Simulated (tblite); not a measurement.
## BeSiAs2: one setting at a time in tblite

Simulated with tblite 0.8.0. This is a test of settings. The cell was built from a prototype and was relaxed with r2SCAN in plane waves (unnamed code). It may be hypothetical. All runs are without spin polarisation.

Space group P-4m2 (No. 115), tetragonal; conventional cell a = 3.769 Å, c = 5.319 Å, 18.89 Å³ an atom. Around Be lie 4 As at 2.25 Å; around As lie 2 Be at 2.25 Å and 2 Si at 2.37 Å; around Si lie 4 As at 2.37 Å.


```python
import json
from ase import Atoms
from ase.build import make_supercell
from ase.units import Bohr, GPa, Hartree
from tblite.interface import Calculator

atoms = Atoms(['Be', 'As', 'Si', 'As'],
              cell=[[3.7689661, 0.0, 0.0], [0.0, 3.7689661, 0.0], [0.0, 0.0, 5.31893647]],
              scaled_positions=[[0.0, 0.0, 0.0], [0.0, 0.5, 0.229721524], [0.5, 0.5, 0.5], [0.5, 0.0, 0.770278476]],
              pbc=True)
cluster = make_supercell(atoms, [[3, 0, 0], [0, 3, 0], [0, 0, 2]])
calc = Calculator('GFN1-xTB', cluster.numbers, cluster.positions / Bohr, lattice=cluster.cell[:] / Bohr, periodic=cluster.pbc)
calc.set('temperature', 0.02 / Hartree)
calc.set('max-iter', 150)
res = calc.singlepoint()
levels = res.get('orbital-energies') * Hartree
nv = round(res.get('orbital-occupations').sum() / 2)
cells = len(cluster) // len(atoms)
out = {'energy_per_cell': res.get('energy') * Hartree / cells, 'homo': levels[nv - 1], 'lumo': levels[nv],
       'stress': (-res.get('virial') * Hartree / cluster.get_volume() / GPa).tolist(), 'charges': res.get('charges')[:len(atoms)].tolist(), 'electrons': 2 * nv / cells}
json.dump(out, open('results.json', 'w'))
for key, value in out.items():
    print(key, value)
```

Command: `python run.py`. It took 5.2 s on 1 thread of Arm Neoverse V1, on a shared host, peak memory 0.14 GiB.

It converged with a gap of 1.31 eV and a pressure of -2.46 GPa (positive in compression). xTB was fitted to molecules, so gaps, charges and pressures of solids can be far off.

Each further run moved one setting: mixer-damping (damping of the charge mixer); temperature (electronic temperature in eV); cluster (size of the cluster in conventional cells). Changes are from the base run, which isn't itself converged in every setting; energies of another Hamiltonian, functional, basis or charge aren't compared, and those at a high electronic temperature are mostly its entropy term.

```json
{"setting": "mixer-damping = 0.1", "how it ended": "converged", "gap change (eV)": "0.00", "energy change (meV/atom)": "0.0", "pressure change (GPa)": "0.00", "time (s)": "5.2"}
{"setting": "temperature = 0.1", "how it ended": "converged", "gap change (eV)": "0.00", "energy change (meV/atom)": "0.0", "pressure change (GPa)": "0.00", "time (s)": "5.2"}
{"setting": "temperature = 0.001", "how it ended": "converged", "gap change (eV)": "0.00", "energy change (meV/atom)": "0.0", "pressure change (GPa)": "0.00", "time (s)": "5.2"}
{"setting": "mixer-damping = 1.0 (poor on purpose)", "how it ended": "converged", "gap change (eV)": "0.00", "energy change (meV/atom)": "0.0", "pressure change (GPa)": "0.00", "time (s)": "5.6"}
{"setting": "cluster = 1x1x1 (poor on purpose)", "how it ended": "converged", "gap change (eV)": "-0.36", "energy change (meV/atom)": "3092.9", "pressure change (GPa)": "26.99", "time (s)": "0.93"}
```

mixer-damping = 0.1 changes nothing that matters here. temperature = 0.1 changes nothing that matters here. temperature = 0.001 changes nothing that matters here. mixer-damping = 1.0 changes nothing that matters here.

Spin-orbit coupling is left out.
